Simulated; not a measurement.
**K3Be: a trial structure relaxed**

The task: take a trial cell of K3Be to zero force and stress.

Program: an electronic-structure code. Level of theory: DFT PBE, scalar-relativistic, plane waves, PAW. These are calculated values, not measurements.

## 1. The starting structure

Symmetry: P-6m2, No. 187, hexagonal system. The conventional cell has a = 4.417 Å, b = 4.417 Å, c = 12.637 Å, α = 90.00°, β = 90.00°, γ = 120.00°. K (site symmetry 3m) is surrounded by 3 Be at 3.52 Å. K (site symmetry -6m2) has 6 K at 4.42 Å as nearest neighbours. Be (site symmetry -6m2) has 6 K at 3.52 Å as nearest neighbours.

Structure file:

```
K Be
1.0
     4.41684    0.00000    0.00000
    -2.20842    3.82510    0.00000
     0.00000    0.00000   12.63705
K Be
3 1
Direct
  0.00000 0.00000 0.80777
  0.00000 0.00000 0.19223
  0.33333 0.66667 0.50000
  0.33333 0.66667 0.00000
```

Recipe of the guess: close-packed layers stacked ABAB|A (P-6m2, No. 187). Its size is a rough estimate.

## 2. Probe: one point on a coarse mesh

The input, input.yaml:

```yaml
crystal:
  lattice:
    - [4.41684298, 0.0, 0.0]
    - [-2.20842149, 3.82509823, 0.0]
    - [0.0, 0.0, 12.63705219]
  atoms:
    - { symbol: K, position: [0.0, 0.0, 0.80776659] }
    - { symbol: K, position: [0.0, 0.0, 0.19223341] }
    - { symbol: K, position: [0.33333333, 0.66666667, 0.5] }
    - { symbol: Be, position: [0.33333333, 0.66666667, 0.0] }
basis:
  ecutwfc: 420
kpoints:
  mp_grid: { grid: [6, 6, 2] }
hamiltonian:
  xc: pbe
scf:
  occupations: { method: gaussian, width: 0.1 }
  lower_state_search: "off"
output:
  forces: true
  stress: true
  eigenvalues: true
```

On the command line:

```bash
> dft run input.yaml --threads 1 --pin off --max-ram 2560MiB --backend cpu --events-out ev --progress --plain --runs-dir out
```

The program printed, cut to the lines that bear on the results:

```text
[...]
SCF converged after 8 iterations
Free energy (F): -4703.457394 eV
[...]
E sigma→0 (E₀):  -4703.449594 eV
Entropy (-TS):   -0.015599 eV (-3.900 meV/atom)
Fermi energy:    2.082863 eV
[...]
--- Forces (eV/Å), atoms counted from 1 ---
  atom   1  K     -0.00000000    -0.00000000     0.18646459
  atom   2  K     -0.00000000    -0.00000000    -0.18646459
  atom   3  K      0.00000000    -0.00000000     0.00000000
  atom   4  Be     0.00000000     0.00000000     0.00000000
[...]
--- Stress (GPa, compression-positive) ---
        0.166369       0.000000       0.000000
       -0.000000       0.166369       0.000000
        0.000000       0.000000      -0.394864
  P = ⅓ Tr σ = -0.0207 GPa (-0.207 kbar)
--- Band table (eV; the first three rows and the last of 14) ---
  k-point 0: bands = ["-30.0493", "-29.5443", "-29.5439", "-13.5405", "-13.4930", "-13.4930", "-13.0335", "-13.0159", "-13.0018", "-13.0018", "-13.0007", "-13.0007", "-1.5006", "0.2645", "0.6561", "2.7968", "2.9849", "4.8656", "4.8656"]
[...]
```

Wall time 11 s (1 thread of Intel Xeon at 2.50GHz (Skylake/Cascade Lake), shared host); peak memory 0.38 GiB.

Read-out: pressure 0.0 GPa, largest force 0.19 eV/Å, gap on this mesh none (metal). That is near enough to equilibrium to go to the converged mesh at once.

## 3. Relaxation on the finer mesh

input.yaml: that of step 2 with these lines changed.

```diff
@@ -13,3 +13,3 @@
 kpoints:
-  mp_grid: { grid: [6, 6, 2] }
+  mp_grid: { grid: [12, 12, 4] }
 hamiltonian:
@@ -18,3 +18,2 @@
   occupations: { method: gaussian, width: 0.1 }
-  lower_state_search: "off"
 output:
@@ -23 +22,10 @@
   eigenvalues: true
+  write_density: true
+  write_potential: true
+  elf: true
+  volumetric_format: npy
+relax:
+  adjacent_minimum: "off"
+  f_tol: 0.01
+  max_steps: 80
+  cell: { stress_tol: 0.05 }
```

On the command line:

```bash
> dft run input.yaml --threads 1 --pin off --max-ram 2560MiB --backend cpu --events-out ev --progress --plain --runs-dir out
```

The program printed:

```text
Warning: RAYON_NUM_THREADS=1 ignored (pool sized by the plan → 1); use --threads N
Engine: dft, x86_64-unknown-linux-gnu
Pseudopotentials: kind: paw
Pseudopotential: K, paw, valence charge 9, recommended cutoff 420 eV (normal), K.paw
Pseudopotential: Be, paw, valence charge 2, recommended cutoff 420 eV (normal), Be.paw
Functional definition: PBE
  parameter kappa = 0.804
  parameter beta = 0.06672455060314922
  exchange = pbe_x(kappa = kappa, mu = beta*pi^2/3)
  correlation = pbe_c(beta = beta)
Crystal: 4 atoms, lattice volume = 213.501 Å³
Basis set: ecut = 420 eV, 4213 PW (Γ), exchange–correlation on 60×60×180 points (8 copies of the dense FFT grid, shifted against one another)
Bands: 19, of which v1, the nominal top of the filled ones, is band 15 counted from 1 (14 counted from 0)
Symmetry: 12 space group operations
Space group: P-6m2 (ITA 187), of the structure as read, at distance tolerance 6.0e-5 Å
k-points: 57 of 576 (time reversal used)
Non-local potential: K, projectors of the file, l = 0: 3, l = 1: 2, l = 2: 2
Non-local potential: Be, projectors of the file, l = 0: 2, l = 1: 2, l = 2: 1
PAW form: soft (Blöchl's): semilocal exchange-correlation on the pseudo side does not see the compensation charge
PAW one-centre angular grid: K, 110 points (default); XC on 64 Gauss nodes
PAW one-centre angular grid: Be, 110 points (default); XC on 64 Gauss nodes
Initial density: superposition of atomic densities (neutral atoms: chi_scale 0, normalization atom), corrected by the library's trained network
Initial wavefunctions: pseudopotential atomic-orbital guess
Functional: x = pbe(κ = 0.804, μ = 0.2195149727645171), c = pbe(β = 0.06672455060314922)
SCF iter   1: F=—  HF=-4703.476787 eV  |F-HF|=—  |Δ(HF+E_count)|=         —  Δρ=1.37e-3  dr2=1.59e-2  ethr=1.77e-3  ⟨swp⟩=5.9  Hψ=5625  notcnv=0
preconditioner: auto → Kerker (q_TF=auto, 1.956 Å⁻¹)  [metal: Δε(μ)=0.011 eV  Ē_g=2.650 eV  σ=0.100 eV  W_gap=0.06  n_scr=36 (ndim 8)  ℏωp=5.7 eV  f_vac=0.000  D(μ)=3.58/eV (n_scr^D=24)]
SCF iter   2: F=—  HF=-4703.475965 eV  |F-HF|=—  |Δ(HF+E_count)|=   8.22e-4  Δρ=8.52e-4  dr2=1.75e-2  ethr=5.49e-5  ⟨swp⟩=1.0  Hψ=1541  notcnv=0
SCF iter   3: F=—  HF=-4703.475708 eV  |F-HF|=—  |Δ(HF+E_count)|=   2.57e-4  Δρ=6.47e-4  dr2=9.39e-3  ethr=5.49e-5  ⟨swp⟩=1.0  Hψ=1080  notcnv=0
SCF iter   4: F=—  HF=-4703.475360 eV  |F-HF|=—  |Δ(HF+E_count)|=   3.48e-4  Δρ=2.96e-4  dr2=8.64e-4  ethr=3.24e-5  ⟨swp⟩=1.0  Hψ=1080  notcnv=0
SCF iter   5: F=—  HF=-4703.475325 eV  |F-HF|=—  |Δ(HF+E_count)|=   3.46e-5  Δρ=1.23e-4  dr2=5.55e-4  ethr=2.98e-6  ⟨swp⟩=2.0  Hψ=1232  notcnv=0
SCF iter   6: F=—  HF=-4703.475311 eV  |F-HF|=—  |Δ(HF+E_count)|=   1.44e-5  Δρ=7.70e-5  dr2=2.35e-4  ethr=1.91e-6  ⟨swp⟩=1.0  Hψ=1080  notcnv=0
SCF iter   7: F=—  HF=-4703.475299 eV  |F-HF|=—  |Δ(HF+E_count)|=   1.25e-5  Δρ=4.00e-5  dr2=6.64e-5  ethr=8.09e-7  ⟨swp⟩=1.0  Hψ=1080  notcnv=0
SCF iter   8: F=—  HF=-4703.475373 eV  |F-HF|=—  |Δ(HF+E_count)|=   7.41e-5  Δρ=1.18e-5  dr2=4.61e-6  ethr=2.29e-7  ⟨swp⟩=1.0  Hψ=1081  notcnv=0
SCF iter   9: F=-4703.475372 eV  HF=-4703.475372 eV  |F-HF|=6.71e-8  |Δ(HF+E_count)|=   2.95e-7  Δρ=2.45e-6  dr2=9.98e-8  ethr=3.45e-10  ⟨swp⟩=7.6  Hψ=6553  notcnv=0
the search or the solves at the SCF's close seem to have found levels that the self-consistency loop had missed (the run counts 1). By its estimate they hold under 1e-12 electrons; where the run keeps them, the occupations were computed again with them
SCF 1 converged in 9 iterations: F = -4703.475372 eV  dr2 = 9.98e-8
relax step   1: F+E_penalty+E_count = -4703.47537231 eV  Δ(F+E_penalty+E_count) = +0.000e0 eV  max|allowed force component| = 1.770e-1 eV/Å  Δτ_max = 0.0000 Å  P = -0.041 GPa  Ω = 213.501 Å³  (9 SCF iters, dr2 threshold 1.00e-7 eV, accepted)
Crystal: 4 atoms, lattice volume = 212.697 Å³
Basis set: ecut = 420 eV, 4199 PW (Γ), exchange–correlation on 60×60×180 points (8 copies of the dense FFT grid, shifted against one another)
Initial density: handed on by an earlier stage of this run
Initial wavefunctions: those handed on with the density
iter 1 solved again at ethr=4.85e-4 eV; its pass at ethr=3.10e-3 eV (dr2=1.41e-1 eV) is discarded
SCF iter   1: F=—  HF=-4703.518050 eV  |F-HF|=—  |Δ(HF+E_count)|=         —  Δρ=1.85e-3  dr2=1.52e-1  ethr=4.85e-4  ⟨swp⟩=1.0  Hψ=6561  notcnv=0
preconditioner: auto → Kerker (q_TF=auto, 1.957 Å⁻¹)  [metal: Δε(μ)=0.025 eV  Ē_g=2.659 eV  σ=0.100 eV  W_gap=0.14  n_scr=36 (ndim 8)  ℏωp=5.7 eV  f_vac=0.000  D(μ)=3.17/eV (n_scr^D=12)]
SCF iter   2: F=—  HF=-4703.509539 eV  |F-HF|=—  |Δ(HF+E_count)|=   8.51e-3  Δρ=8.82e-4  dr2=4.12e-2  ethr=4.85e-4  ⟨swp⟩=1.0  Hψ=1083  notcnv=0
SCF iter   3: F=—  HF=-4703.506536 eV  |F-HF|=—  |Δ(HF+E_count)|=   3.00e-3  Δρ=1.49e-4  dr2=6.24e-4  ethr=1.42e-4  ⟨swp⟩=1.0  Hψ=1083  notcnv=0
SCF iter   4: F=—  HF=-4703.506459 eV  |F-HF|=—  |Δ(HF+E_count)|=   7.71e-5  Δρ=8.42e-5  dr2=3.56e-5  ethr=2.15e-6  ⟨swp⟩=1.7  Hψ=1125  notcnv=0
SCF iter   5: F=—  HF=-4703.506520 eV  |F-HF|=—  |Δ(HF+E_count)|=   6.16e-5  Δρ=2.93e-5  dr2=4.35e-6  ethr=1.23e-7  ⟨swp⟩=2.0  Hψ=1546  notcnv=0
SCF iter   6: F=—  HF=-4703.506520 eV  |F-HF|=—  |Δ(HF+E_count)|=   5.78e-7  Δρ=9.11e-6  dr2=4.12e-7  ethr=1.50e-8  ⟨swp⟩=2.1  Hψ=1359  notcnv=0
SCF iter   7: F=-4703.506520 eV  HF=-4703.506520 eV  |F-HF|=1.02e-8  |Δ(HF+E_count)|=   5.43e-8  Δρ=2.54e-6  dr2=4.89e-8  ethr=1.38e-9  ⟨swp⟩=9.7  Hψ=7085  notcnv=0
SCF 2 converged in 7 iterations: F = -4703.506520 eV  dr2 = 4.89e-8
relax step   2: F+E_penalty+E_count = -4703.50651958 eV  Δ(F+E_penalty+E_count) = -3.115e-2 eV  max|allowed force component| = 9.983e-2 eV/Å  Δτ_max = 0.0887 Å  P = +0.061 GPa  Ω = 212.697 Å³  energy of the carried Pulay correction = +8.176e-6 eV  (7 SCF iters, dr2 threshold 4.00e-7 eV, accepted)
Crystal: 4 atoms, lattice volume = 214.605 Å³
Basis set: ecut = 420 eV, 4211 PW (Γ), exchange–correlation on 60×60×180 points (8 copies of the dense FFT grid, shifted against one another)
iter 1 solved again at ethr=7.91e-4 eV; its pass at ethr=3.10e-3 eV (dr2=2.29e-1 eV) is discarded
SCF iter   1: F=—  HF=-4703.544033 eV  |F-HF|=—  |Δ(HF+E_count)|=         —  Δρ=2.42e-3  dr2=2.41e-1  ethr=7.91e-4  ⟨swp⟩=1.0  Hψ=6562  notcnv=0
preconditioner: auto → Kerker (q_TF=auto, 1.954 Å⁻¹)  [metal: Δε(μ)=0.030 eV  Ē_g=2.653 eV  σ=0.100 eV  W_gap=0.17  n_scr=36 (ndim 8)  ℏωp=5.7 eV  f_vac=0.000  D(μ)=2.86/eV (n_scr^D=6)]
SCF iter   2: F=—  HF=-4703.529614 eV  |F-HF|=—  |Δ(HF+E_count)|=   1.44e-2  Δρ=1.22e-3  dr2=7.35e-2  ethr=7.91e-4  ⟨swp⟩=1.0  Hψ=1083  notcnv=0
SCF iter   3: F=—  HF=-4703.523707 eV  |F-HF|=—  |Δ(HF+E_count)|=   5.91e-3  Δρ=2.15e-4  dr2=1.15e-3  ethr=2.54e-4  ⟨swp⟩=1.0  Hψ=1083  notcnv=0
SCF iter   4: F=—  HF=-4703.523557 eV  |F-HF|=—  |Δ(HF+E_count)|=   1.49e-4  Δρ=1.31e-4  dr2=9.38e-5  ethr=3.95e-6  ⟨swp⟩=1.8  Hψ=1139  notcnv=0
SCF iter   5: F=—  HF=-4703.523597 eV  |F-HF|=—  |Δ(HF+E_count)|=   4.00e-5  Δρ=4.26e-5  dr2=1.30e-5  ethr=3.23e-7  ⟨swp⟩=2.0  Hψ=1538  notcnv=0
SCF iter   6: F=—  HF=-4703.523595 eV  |F-HF|=—  |Δ(HF+E_count)|=   1.98e-6  Δρ=1.30e-5  dr2=9.92e-7  ethr=4.47e-8  ⟨swp⟩=2.2  Hψ=1322  notcnv=0
SCF iter   7: F=-4703.523595 eV  HF=-4703.523596 eV  |F-HF|=4.06e-8  |Δ(HF+E_count)|=   9.77e-8  Δρ=4.72e-6  dr2=1.80e-7  ethr=1.38e-9  ⟨swp⟩=10.1  Hψ=7223  notcnv=0
SCF 3 converged in 7 iterations: F = -4703.523595 eV  dr2 = 1.80e-7
relax step   3: F+E_penalty+E_count = -4703.52359548 eV  Δ(F+E_penalty+E_count) = -1.708e-2 eV  max|allowed force component| = 2.577e-2 eV/Å  Δτ_max = 0.1245 Å  P = +0.170 GPa  Ω = 214.605 Å³  energy of the carried Pulay correction = -1.117e-5 eV  (7 SCF iters, dr2 threshold 4.00e-7 eV, accepted)
[... 12 lines left out ...]
relax step   4: F+E_penalty+E_count = -4703.52706934 eV  Δ(F+E_penalty+E_count) = -3.474e-3 eV  max|allowed force component| = 2.674e-3 eV/Å  Δτ_max = 0.0078 Å  P = +0.053 GPa  Ω = 218.705 Å³  energy of the carried Pulay correction = -5.215e-5 eV  (6 SCF iters, dr2 threshold 1.02e-7 eV, accepted)
[... 11 lines left out ...]
relax step   5: F+E_penalty+E_count = -4703.52795822 eV  Δ(F+E_penalty+E_count) = -8.889e-4 eV  max|allowed force component| = 2.819e-3 eV/Å  Δτ_max = 0.0075 Å  P = -0.005 GPa  Ω = 221.617 Å³  energy of the carried Pulay correction = -8.078e-5 eV  (6 SCF iters, dr2 threshold 1.64e-8 eV, accepted)
[... 12 lines left out ...]
relax step   6: F+E_penalty+E_count = -4703.52803208 eV  Δ(F+E_penalty+E_count) = -7.386e-5 eV  max|allowed force component| = 2.090e-3 eV/Å  Δτ_max = 0.0012 Å  P = -0.009 GPa  Ω = 221.768 Å³  energy of the carried Pulay correction = -8.226e-5 eV  (8 SCF iters, accepted)
[... 12 lines left out ...]
relax step   7: F+E_penalty+E_count = -4703.52810120 eV  Δ(F+E_penalty+E_count) = -6.912e-5 eV  max|allowed force component| = 3.940e-4 eV/Å  Δτ_max = 0.0040 Å  P = -0.005 GPa  Ω = 221.521 Å³  energy of the carried Pulay correction = -7.984e-5 eV  (8 SCF iters, accepted)
Basis set: ecut = 420 eV, 4379 PW (Γ), exchange–correlation on 64×64×180 points (8 copies of the dense FFT grid, shifted against one another)
Initial wavefunctions: pseudopotential atomic-orbital guess (no wavefunctions were taken with the density)
iter 1 solved again at ethr=2.35e-5 eV; its pass at ethr=3.10e-3 eV (dr2=6.80e-3 eV) is discarded
SCF iter   1: F=—  HF=-4703.528138 eV  |F-HF|=—  |Δ(HF+E_count)|=         —  Δρ=1.46e-5  dr2=1.20e-7  ethr=2.35e-5  ⟨swp⟩=1.9  Hψ=7279  notcnv=0
eigensolver tolerance schedule: the retry pair's looser diagonalisation over-reported the residual by 56647.25 of it (diagonalisation noise at an unbounded share of the residual, at the tolerance the schedule requests for it); recorded, not acted on — ethr = c·dr2/N_el stays at c = 1.0e-1
preconditioner: auto → Kerker (q_TF=auto, 1.944 Å⁻¹)  [metal: Δε(μ)=0.015 eV  Ē_g=2.586 eV  σ=0.100 eV  W_gap=0.08  n_scr=36 (ndim 8)  ℏωp=5.6 eV  f_vac=0.000  D(μ)=3.47/eV (n_scr^D=24)]
SCF iter   2: F=—  HF=-4703.528228 eV  |F-HF|=—  |Δ(HF+E_count)|=   9.04e-5  Δρ=7.24e-6  dr2=2.12e-8  ethr=4.14e-10  ⟨swp⟩=3.3  Hψ=2695  notcnv=0
SCF iter   3: F=—  HF=-4703.528229 eV  |F-HF|=—  |Δ(HF+E_count)|=   6.88e-7  Δρ=3.48e-6  dr2=5.84e-9  ethr=7.31e-11  ⟨swp⟩=2.6  Hψ=1657  notcnv=0
SCF iter   4: F=—  HF=-4703.528229 eV  |F-HF|=—  |Δ(HF+E_count)|=   2.01e-7  Δρ=2.67e-7  dr2=3.20e-10  ethr=2.01e-11  ⟨swp⟩=3.0  Hψ=1889  notcnv=0
SCF iter   5: F=—  HF=-4703.528229 eV  |F-HF|=—  |Δ(HF+E_count)|=  2.54e-10  Δρ=1.21e-7  dr2=9.49e-11  ethr=1.10e-12  ⟨swp⟩=2.0  Hψ=1189  notcnv=0
SCF iter   6: F=—  HF=-4703.528229 eV  |F-HF|=—  |Δ(HF+E_count)|=  5.46e-12  Δρ=6.36e-8  dr2=4.14e-11  ethr=1.00e-12  ⟨swp⟩=6.1  Hψ=4845  notcnv=0
SCF iter   7: F=-4703.528229 eV  HF=-4703.528229 eV  |F-HF|=7.28e-12  |Δ(HF+E_count)|=  1.82e-12  Δρ=4.06e-8  dr2=9.16e-12  ethr=1.00e-12  ⟨swp⟩=4.9  Hψ=3756  notcnv=0
SCF 8 converged in 7 iterations: F = -4703.528229 eV  dr2 = 9.16e-12
relax step   8: F+E_penalty+E_count = -4703.52822927 eV  Δ(F+E_penalty+E_count) = -1.281e-4 eV  max|allowed force component| = 3.690e-4 eV/Å  Δτ_max = 0.0000 Å  P = -0.004 GPa  Ω = 221.521 Å³  stress off target by 6.15e-3 GPa  SCF on the basis re-selected at this cell (its energy is not comparable with the rows above)  (7 SCF iters)
basis re-selected at this cell: Δ(F+E_penalty+E_count) = -1.281e-4 eV, ΔP = +0.001 GPa vs the last step (what re-selecting the basis moved, of the pressure what is left beyond the Pulay correction that the steps carried, after the strain that the cell walked since its last selection, with what the two solves' SCF thresholds leave and, on support functions, any second-order correction that the steps lacked; it is no measure of the basis error at this ecutwfc). The dense FFT grid was sized anew with the basis: this SCF ran on 32×32×90 points, the steps before it on 30×30×90, so part of this shift can come from that change (see relax.cell in the input reference). This SCF's stress stands 6.15e-3 GPa from its target on what of the cell is left free (relax.cell.stress_tol is 5.00e-2 GPa) and its largest allowed force component is 3.69e-4 eV/Å (relax.f_tol is 1.00e-2 eV/Å): within both
SCF converged after 7 iterations
Free energy (F): -4703.528229 eV
Harris-Foulkes:  -4703.528229 eV  (|F-HF|=7.28e-12)
Internal energy: -4703.510881 eV  (E = F + TS)
E sigma→0 (E₀):  -4703.519555 eV
Entropy (-TS):   -0.017349 eV (-4.337 meV/atom)
Fermi energy:    1.884325 eV
--- Per-component energies (eV) ---
  E_band       = -416.779798
  E_kinetic    = 770.361730
  E_local      = -2236.705075  (includes V_loc(G=0)·N_el)
  E_nonlocal   = 45.096491
  E_hartree    = 799.288902
  E_xc         = -417.912678
  E_vxc        = -505.844549  (∫ρ·V_xc dr)
  E_paw        = -2405.193609  (= ΣΔE_a)
  E_vpaw       = -88.266184  (= ΣTr[D̂ρ^β])
  E_aug_tail   = -0.000010  (compensation charges beyond the density's cutoff)
  E_ewald      = -1258.446630
  E_smearing   = -0.017349  (= −TS)
  E_closure    = 0.000000  (closes the sum)
  Σ components = -4703.528229   (vs F -4703.528229, Δ=0.00e0)
--- Forces (eV/Å), atoms counted from 1 ---
  atom   1  K     -0.00000000    -0.00000000    -0.00036896
  atom   2  K     -0.00000000    -0.00000000     0.00036896
  atom   3  K      0.00000000    -0.00000000     0.00000000
  atom   4  Be    -0.00000000     0.00000000     0.00000000
  max |Σ_I F_I| component: 1.10e-17 eV/Å
--- Stress (GPa, compression-positive) ---
       -0.003190       0.000000       0.000000
        0.000000      -0.003190       0.000000
        0.000000       0.000000      -0.006151
  P = ⅓ Tr σ = -0.0042 GPa (-0.042 kbar)
--- Band table (eV; the first three rows and the last of 57) ---
  k-point 0: bands = ["-30.2759", "-29.6302", "-29.6279", "-13.7664", "-13.7260", "-13.7260", "-13.1549", "-13.1053", "-13.0962", "-13.0962", "-13.0916", "-13.0916", "-1.6474", "0.2464", "0.6395", "2.8207", "3.1620", "4.1978", "4.1978"]
  k-point 1: bands = ["-30.2759", "-29.6302", "-29.6279", "-13.7665", "-13.7260", "-13.7260", "-13.1544", "-13.1058", "-13.0962", "-13.0962", "-13.0916", "-13.0916", "-1.6406", "0.0732", "0.9656", "2.2392", "3.7685", "4.1981", "4.1981"]
  k-point 2: bands = ["-30.2759", "-29.6302", "-29.6279", "-13.7665", "-13.7260", "-13.7260", "-13.1540", "-13.1062", "-13.0962", "-13.0962", "-13.0916", "-13.0916", "-1.6337", "-0.0286", "1.4303", "1.6821", "4.1984", "4.1984", "4.3450"]
  k-point 56: bands = ["-30.2718", "-29.6258", "-29.6237", "-13.7731", "-13.7727", "-13.7554", "-13.1490", "-13.1458", "-13.1426", "-13.1398", "-13.1393", "-13.0947", "-0.2135", "1.9411", "2.1527", "2.4873", "3.0056", "3.0782", "3.7237"]
--- Relaxed structure (7 steps of the walk, 7 accepted, 1 SCFs on fresh bases) ---
  F+E_penalty+E_count = -4703.52822927 eV   max|allowed force component| = 3.690e-4 eV/Å   (the final SCF, on the basis selected at the relaxed cell)
  cell:  # Å, volume = 221.5205 Å³
    - [4.575610376751466, 0.0, 0.0]
    - [-2.287805188375733, 3.9625948240864552, 0.0]
    - [0.0, 0.0, 12.217583398492378]
  atoms:
    - { symbol: K, position: [-1.8503717008154222e-17, 1.8503717008154225e-17, 0.8241995149847354] }
    - { symbol: K, position: [-1.8503717008154222e-17, 1.8503717008154225e-17, 0.17580048501526446] }
    - { symbol: K, position: [0.3333333333333333, 0.6666666666666666, 0.5] }
    - { symbol: Be, position: [0.3333333333333333, 0.6666666666666666, 2.5738649081708925e-19] }
```

Wall time 5.8 min (1 thread of Intel Xeon at 2.50GHz (Skylake/Cascade Lake), shared host); peak memory 0.55 GiB.

Relaxation path:

```csv
step,E - E(step 1) (eV/cell),largest force component (eV/Å),pressure (GPa),volume (Å³)
1,0.0000,0.1770,-0.04,213.50
2,-0.0311,0.0998,0.06,212.70
3,-0.0482,0.0258,0.17,214.60
4,-0.0517,0.0027,0.05,218.71
5,-0.0526,0.0028,-0.01,221.62
6,-0.0527,0.0021,-0.01,221.77
7,-0.0527,0.0004,0.00,221.52
8,-0.0529,0.0004,0.00,221.52
```

Step 1 is the start. Step 8 repeats the geometry before it on a plane-wave basis chosen anew for that cell, so its energy need not be comparable with the rows above.

|  | before | after | change |
| --- | --- | --- | --- |
| a (Å) | 4.417 | 4.576 | +3.6 % |
| b (Å) | 4.417 | 4.576 | +3.6 % |
| c (Å) | 12.637 | 12.218 | -3.3 % |
| volume (Å³/atom) | 53.38 | 55.38 | +3.8 % |
| shortest distance (Å) | 3.522 | 3.405 | -3.3 % |
| space group (0.01 Å) | P-6m2 | P-6m2 | same |

The run keeps the 12 symmetry operations of the start, so it could not have lowered the symmetry.

Density in the ac plane at y = 0.667 (fractional), which holds K and Be.

Ten even steps from ' ' (0.01 e/Å³) to '@' (4.16 e/Å³):
```
                
                
                
                
                
                
                
                
    --++..      
  ..%%@@--      
    --++..      
                
                
                
                
                
                
                
                
                
```
Columns run along a and rows up along c, over one cell in 8 and 20 even steps from the bottom left corner. Atoms in the plane (fractional): K at (0.33, 0.50), Be at (0.33, 0.00).

ELF in the same plane.

Values, 12 rows by 6 columns:
```
0.22 0.86 0.91 0.86 0.22 0.04
0.05 0.21 0.54 0.21 0.04 0.19
0.03 0.17 0.31 0.17 0.03 0.04
0.33 0.19 0.11 0.19 0.33 0.32
0.06 0.26 0.68 0.26 0.06 0.44
0.05 0.85 0.57 0.85 0.06 0.26
0.06 0.26 0.68 0.26 0.06 0.44
0.33 0.19 0.11 0.19 0.33 0.32
0.03 0.17 0.31 0.17 0.03 0.04
0.05 0.21 0.54 0.21 0.04 0.19
0.22 0.86 0.91 0.86 0.22 0.04
0.70 0.79 0.00 0.76 0.70 0.22
```
Columns run along a and rows up along c, over one cell in 6 and 12 even steps from the bottom left corner. Atoms in the plane (fractional): K at (0.33, 0.50), Be at (0.33, 0.00).

Both are smooth fields of the valence electrons: close to the nuclei they are not physical.

Maxima of ELF outside the ion cores: 0.91 beside Be, off the lines to its neighbours, 1.2 Å from Be; 0.89 in the shell around Be, 1.1 Å from Be.

## 4. Outcome

```
                              quantity                                                                        value
symmetry at the end (tolerance 0.05 Å)                                                  space group P-6m2 (No. 187)
                     conventional cell  a = 4.576 Å, b = 4.576 Å, c = 12.218 Å, α = 90.00°, β = 90.00°, γ = 120.00°
                                volume                                                                55.38 Å³/atom
              energy over the elements                                                                +0.65 eV/atom
                       gap on the mesh                                                                 none (metal)
```

The space group P-6m2 (No. 187) is kept, and the volume per atom grows by 3.8 %. The formation energy is positive, so the separate elements lie lower. No distortion of lower symmetry was tried.
